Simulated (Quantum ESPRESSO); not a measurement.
# PPd2 (P6/mmm) in Quantum ESPRESSO: reference runs

How does PPd2 come out in PBE? The cell is run as given.

Program: Quantum ESPRESSO 7.5. These are calculated values, not measurements. Logs are shortened: lines on timing, memory, paths and dates and some standing lists are left out, and cuts for length are marked.

### Step 1. The structure

It takes space group P6/mmm (No. 191, hexagonal). Conventional cell: a = 3.789 Å, b = 3.789 Å, c = 3.898 Å, α = 90.00°, β = 90.00°, γ = 120.00°. Around P (site symmetry 6/mmm) lie 6 Pd at 2.19 Å. Pd (site symmetry -6m2) has 3 Pd at 2.19 Å and 3 P at 2.19 Å as nearest neighbours.

The cell was built by a generator and needn't be a form met in nature.

### Step 2. Single point, PBE

pw.in reads:

```
&CONTROL
  calculation = 'scf'
  prefix = 'pwscf'
  outdir = './tmp'
  pseudo_dir = './pseudo'
  tprnfor = .true.
  tstress = .true.
  disk_io = 'nowf'
/
&SYSTEM
  ibrav = 0
  nat = 3
  ntyp = 2
  ecutwfc = 60
  ecutrho = 440
  nbnd = 29
  occupations = 'smearing'
  smearing = 'fd'
  degauss = 0.00367493
/
&ELECTRONS
  conv_thr = 6d-10
  electron_maxstep = 120
  mixing_beta = 0.5
/
ATOMIC_SPECIES
P     30.9738 P.pbe-n-rrkjus_psl.1.0.0.UPF
Pd   106.4200 Pd_ONCV_PBE-1.0.oncvpsp.upf
CELL_PARAMETERS angstrom
   3.7887813900    0.0000000000    0.0000000000
  -1.8943907000    3.2811809300    0.0000000000
   0.0000000000    0.0000000000    3.8982710000
ATOMIC_POSITIONS crystal
P      0.0000000000    0.0000000000    0.0000000000
Pd     0.3333333300    0.6666666700    0.0000000000
Pd     0.6666666700    0.3333333300    0.0000000000
K_POINTS automatic
8 8 7 0 0 0
```

Potentials or basis: SSSP 1.3 efficiency PBE.

On the command line:

```
$ OMP_NUM_THREADS=1 pw.x -in pw.in > pw.out
```

pw.out:

```text
This program is part of the open-source Quantum ESPRESSO suite
     for quantum simulation of materials; please cite
         "P. Giannozzi et al., J. Phys.:Condens. Matter 21 395502 (2009);
         "P. Giannozzi et al., J. Phys.:Condens. Matter 29 465901 (2017);
         "P. Giannozzi et al., J. Chem. Phys. 152 154105 (2020);
     in publications or presentations arising from this work. More details at

     Message from routine setup:
     using ibrav=0 with symmetry is DISCOURAGED, use correct ibrav instead

     G-vector sticks info
     --------------------
     sticks:   dense  smooth     PW     G-vecs:    dense   smooth      PW
     Sum        1555     847    253                50935    20587    3295

     Using Slab Decomposition

     bravais-lattice index     =            0
     lattice parameter (alat)  =       7.1598  a.u.
     unit-cell volume          =     327.0381 (a.u.)^3
     number of atoms/cell      =            3
     number of atomic types    =            2
     number of electrons       =        41.00
     number of Kohn-Sham states=           29
     kinetic-energy cutoff     =      60.0000  Ry
     charge density cutoff     =     440.0000  Ry
     scf convergence threshold =      6.0E-10
     mixing beta               =       0.5000
     number of iterations used =            8  plain     mixing
     Exchange-correlation= PBE
                           (   1   4   3   4   0   0   0)

     celldm(1)=   7.159759  celldm(2)=   0.000000  celldm(3)=   0.000000
     celldm(4)=   0.000000  celldm(5)=   0.000000  celldm(6)=   0.000000

     crystal axes: (cart. coord. in units of alat)
               a(1) = (   1.000000   0.000000   0.000000 )
               a(2) = (  -0.500000   0.866025   0.000000 )
               a(3) = (   0.000000   0.000000   1.028898 )

     reciprocal axes: (cart. coord. in units 2 pi/alat)
               b(1) = (  1.000000  0.577350 -0.000000 )
               b(2) = (  0.000000  1.154701  0.000000 )
               b(3) = (  0.000000 -0.000000  0.971913 )

     PseudoPot. # 1 for P  read from file:
     P.pbe-n-rrkjus_psl.1.0.0.UPF
     Pseudo is Ultrasoft + core correction, Zval =  5.0
     Generated using "atomic" code by A. Dal Corso  v.5.1
     Using radial grid of 1147 points,  6 beta functions with:
                l(1) =   0
                l(2) =   0
                l(3) =   1
                l(4) =   1
                l(5) =   2
                l(6) =   2
     Q(r) pseudized with 0 coefficients

     PseudoPot. # 2 for Pd read from file:
     Pd_ONCV_PBE-1.0.oncvpsp.upf
     Pseudo is Norm-conserving, Zval = 18.0
     Generated using ONCVPSP code by D. R. Hamann
     Using radial grid of 1410 points,  6 beta functions with:
                l(1) =   0
                l(2) =   0
                l(3) =   1
                l(4) =   1
                l(5) =   2
                l(6) =   2

     atomic species   valence    mass     pseudopotential
     P                 5.00    30.97380     P ( 1.00)
     Pd               18.00   106.42000     Pd( 1.00)

     24 Sym. Ops., with inversion, found

   Cartesian axes

     site n.     atom                  positions (alat units)
         1        P      tau(   1) = (   0.0000000   0.0000000   0.0000000  )
         2        Pd     tau(   2) = (  -0.0000000   0.5773503   0.0000000  )
         3        Pd     tau(   3) = (   0.5000000   0.2886751   0.0000000  )

     number of k points=    40  Fermi-Dirac smearing, width (Ry)=  0.0037
                       cart. coord. in units 2pi/alat
        k(    1) = (   0.0000000   0.0000000   0.0000000), wk =   0.0044643
        k(    2) = (   0.0000000   0.0000000   0.1388448), wk =   0.0089286
        k(    3) = (   0.0000000   0.0000000   0.2776895), wk =   0.0089286
        k(    4) = (   0.0000000   0.0000000   0.4165343), wk =   0.0089286
        k(    5) = (   0.0000000   0.1443376   0.0000000), wk =   0.0267857
        k(    6) = (   0.0000000   0.1443376   0.1388448), wk =   0.0535714
[... 32 lines left out ...]
        k(   39) = (   0.2500000   0.5773503   0.2776895), wk =   0.0535714
        k(   40) = (   0.2500000   0.5773503   0.4165343), wk =   0.0535714

     Dense  grid:    50935 G-vectors     FFT dimensions: (  48,  48,  50)

     Smooth grid:    20587 G-vectors     FFT dimensions: (  36,  36,  40)

     Initial potential from superposition of free atoms

     starting charge      40.9991, renormalised to      41.0000
     Starting wfcs are   24 randomized atomic wfcs +    5 random wfcs

     Self-consistent Calculation

     iteration #  1     ecut=    60.00 Ry     beta= 0.50
     Davidson diagonalization with overlap
     ethr =  1.00E-02,  avg # of iterations =  5.8

     total energy              =    -519.86502194 Ry
     estimated scf accuracy    <       0.43239204 Ry

     iteration #  2     ecut=    60.00 Ry     beta= 0.50
     Davidson diagonalization with overlap
     ethr =  1.05E-03,  avg # of iterations =  2.6

     total energy              =    -519.94981258 Ry
     estimated scf accuracy    <       0.28454115 Ry

     iteration #  3     ecut=    60.00 Ry     beta= 0.50
     Davidson diagonalization with overlap
     ethr =  6.94E-04,  avg # of iterations =  2.0
[... 36 lines left out ...]
     total energy              =    -520.00617141 Ry
     estimated scf accuracy    <       0.00000006 Ry

     iteration #  9     ecut=    60.00 Ry     beta= 0.50
     Davidson diagonalization with overlap
     ethr =  1.49E-10,  avg # of iterations =  2.0

     total energy              =    -520.00617141 Ry
     estimated scf accuracy    <          9.1E-09 Ry

     iteration # 10     ecut=    60.00 Ry     beta= 0.50
     Davidson diagonalization with overlap
     ethr =  2.22E-11,  avg # of iterations =  1.4

     End of self-consistent calculation

          k = 0.0000 0.0000 0.0000 (  2593 PWs)   bands (ev):

   -70.2334 -69.7714 -36.8973 -36.8973 -35.5901 -35.5901 -35.5756 -35.2207
     1.4893   7.1719   7.1719  10.1529  10.3440  10.3440  10.4868  10.4868
    13.0701  13.0701  13.1100  13.7778  18.1296  21.6253  21.6253  21.7544
    21.7544  22.5235  26.2470  27.2922  27.2922

          k = 0.0000 0.0000 0.1388 (  2562 PWs)   bands (ev):

   -70.2334 -69.7714 -36.8972 -36.8972 -35.5901 -35.5901 -35.5762 -35.2210
     1.5266   7.1812   7.1812  10.2196  10.3131  10.3131  10.4916  10.4916
    12.8048  13.0436  13.0436  13.8436  18.3294  21.6754  21.6754  21.8863
    21.8863  22.8214  25.7748  26.7264  26.7264

          k = 0.0000 0.0000 0.2777 (  2550 PWs)   bands (ev):

   -70.2334 -69.7714 -36.8972 -36.8972 -35.5901 -35.5901 -35.5774 -35.2217
     1.6123   7.2022   7.2022  10.2489  10.2489  10.3944  10.4983  10.4983
    12.1714  12.9842  12.9842  13.9965  18.8706  21.7992  21.7992  22.1957
    22.1957  22.4490  25.8713  25.8713  26.2715
[... 80 lines left out ...]
   -70.1179 -69.8912 -37.0047 -36.6573 -35.8371 -35.4876 -35.4676 -35.3129
     2.6867   6.5143   7.2131   9.0186   9.5802   9.7209  11.6255  12.0224
    12.5327  13.6010  13.9143  14.6537  15.3739  15.9683  19.2284  21.6878
    23.6821  25.4526  25.5928  27.0275  28.5334

          k = 0.0000 0.4330 0.4165 (  2576 PWs)   bands (ev):

   -70.1179 -69.8911 -37.0046 -36.6573 -35.8371 -35.4885 -35.4676 -35.3136
     2.7529   6.5376   7.2216   8.8195   9.5104   9.7360  11.6177  12.0418
    12.9035  13.8595  13.8968  14.7646  15.4632  15.5676  18.2512  22.1776
    23.0517  25.1687  26.6903  27.5849  28.7964

          k = 0.0000-0.5774 0.0000 (  2556 PWs)   bands (ev):

   -70.0818 -69.9280 -37.0216 -36.6010 -35.8947 -35.4581 -35.4483 -35.3398
     2.6367   7.1939   7.2722   8.6293   9.2702   9.6286  11.8385  12.3762
    12.7570  12.8771  13.9331  14.0727  14.1822  16.9722  21.1263  21.9881
    22.0232  24.3125  26.9171  27.8255  28.1410

          k = 0.0000-0.5774 0.1388 (  2560 PWs)   bands (ev):

   -70.0818 -69.9280 -37.0216 -36.6010 -35.8947 -35.4586 -35.4483 -35.3402
     2.6678   7.1978   7.2890   8.6299   9.1590   9.5853  11.8859  12.4798
    12.8792  12.9207  13.9915  14.0651  14.1847  16.6549  20.8229  21.2923
    22.5308  25.4810  26.2611  27.1471  28.6902

          k = 0.0000-0.5774 0.2777 (  2580 PWs)   bands (ev):

   -70.0818 -69.9280 -37.0215 -36.6009 -35.8947 -35.4596 -35.4483 -35.3411
     2.7399   7.2068   7.3263   8.6293   8.9225   9.4916  11.9347  12.8373
    12.8841  13.3035  14.0481  14.1198  14.1911  16.1065  19.1526  21.5404
    23.3780  25.5401  26.3793  27.0898  29.7554

          k = 0.0000-0.5774 0.4165 (  2570 PWs)   bands (ev):

   -70.0818 -69.9280 -37.0214 -36.6008 -35.8946 -35.4605 -35.4483 -35.3418
     2.8003   7.2142   7.3557   8.6184   8.7509   9.4197  11.9423  12.8881
    13.2644  13.6404  14.0344  14.1996  14.2201  15.7452  18.0125  21.9141
    22.8513  25.1379  28.0754  28.3767  29.8590

          k = 0.1250 0.2165 0.0000 (  2571 PWs)   bands (ev):

   -70.1893 -69.8176 -36.9547 -36.7918 -35.6989 -35.5413 -35.5261 -35.2557
     2.0702   6.2358   7.3037   9.7879  10.2813  10.3196  10.9948  11.0061
    11.7356  13.5430  13.5607  15.5947  16.9460  17.3940  19.9178  22.3214
    23.2414  24.1281  25.3118  27.4326  28.4138

          k = 0.1250 0.2165 0.1388 (  2569 PWs)   bands (ev):

   -70.1892 -69.8176 -36.9547 -36.7917 -35.6989 -35.5418 -35.5260 -35.2560
     2.1081   6.2435   7.3110   9.6947  10.2779  10.3303  10.9671  11.0157
    11.7831  13.5260  13.6431  15.3338  17.0111  17.4746  19.9688  22.5309
    23.0905  24.1911  25.4565  26.4907  28.9400
[... 115 lines left out ...]
   -70.0370 -69.9733 -37.0830 -36.3726 -36.1210 -35.4250 -35.3875 -35.3759
     2.4898   8.1023   8.2850   8.5451   9.1373  10.6272  10.6280  11.0657
    11.3428  13.0837  13.4845  14.3390  15.4492  15.8393  20.0530  21.3700
    24.3086  25.6880  27.4406  28.3972  29.2650

          k = 0.2500 0.5774 0.4165 (  2569 PWs)   bands (ev):

   -70.0370 -69.9733 -37.0829 -36.3725 -36.1210 -35.4258 -35.3875 -35.3767
     2.5422   8.1244   8.1251   8.5477   9.1796  10.5241  10.6622  11.1321
    11.2416  13.5837  13.9483  14.3296  15.4512  15.4750  18.9078  20.3147
    25.8367  26.7270  28.2542  28.5268  28.8235

     the Fermi energy is    15.5112 ev

!    total energy              =    -520.00617141 Ry
     estimated scf accuracy    <          3.8E-10 Ry
     smearing contrib. (-TS)   =      -0.00145823 Ry
     internal energy E=F+TS    =    -520.00471319 Ry

     The total energy is F=E-TS. E is the sum of the following terms:
     one-electron contribution =    -325.67312443 Ry
     hartree contribution      =     181.50735814 Ry
     xc contribution           =     -54.93503693 Ry
     ewald contribution        =    -320.90390997 Ry

     convergence has been achieved in  10 iterations

     Forces acting on atoms (cartesian axes, Ry/au):

     atom    1 type  1   force =     0.00000000    0.00000000   -0.00000000
     atom    2 type  2   force =     0.00000000    0.00000000    0.00000000
     atom    3 type  2   force =     0.00000000    0.00000000    0.00000000

     Total force =     0.000000     Total SCF correction =     0.000000

     Computing stress (Cartesian axis) and pressure

          total   stress  (Ry/bohr**3)                   (kbar)     P=      984.97
   0.01003246   0.00000000   0.00000000         1475.83        0.00        0.00
   0.00000000   0.01003246   0.00000000            0.00     1475.83        0.00
   0.00000000   0.00000000   0.00002207            0.00        0.00        3.25

=------------------------------------------------------------------------------=
   JOB DONE.
=------------------------------------------------------------------------------=
```

Wall time 42 s (1 thread of Intel Xeon Platinum 8488C (Sapphire Rapids), shared host); peak memory 0.25 GiB.

What came out:

```
Free energy            : -7075.0444 eV
Pressure               : 98.5 GPa
Band gap on the k mesh : none (metal or under the smearing width)
```

Caveat: the pressure on the cell as given is tens of GPa; this functional lacks dispersion, which binds the layers, so the pressure and a relaxed spacing across them are unreliable.
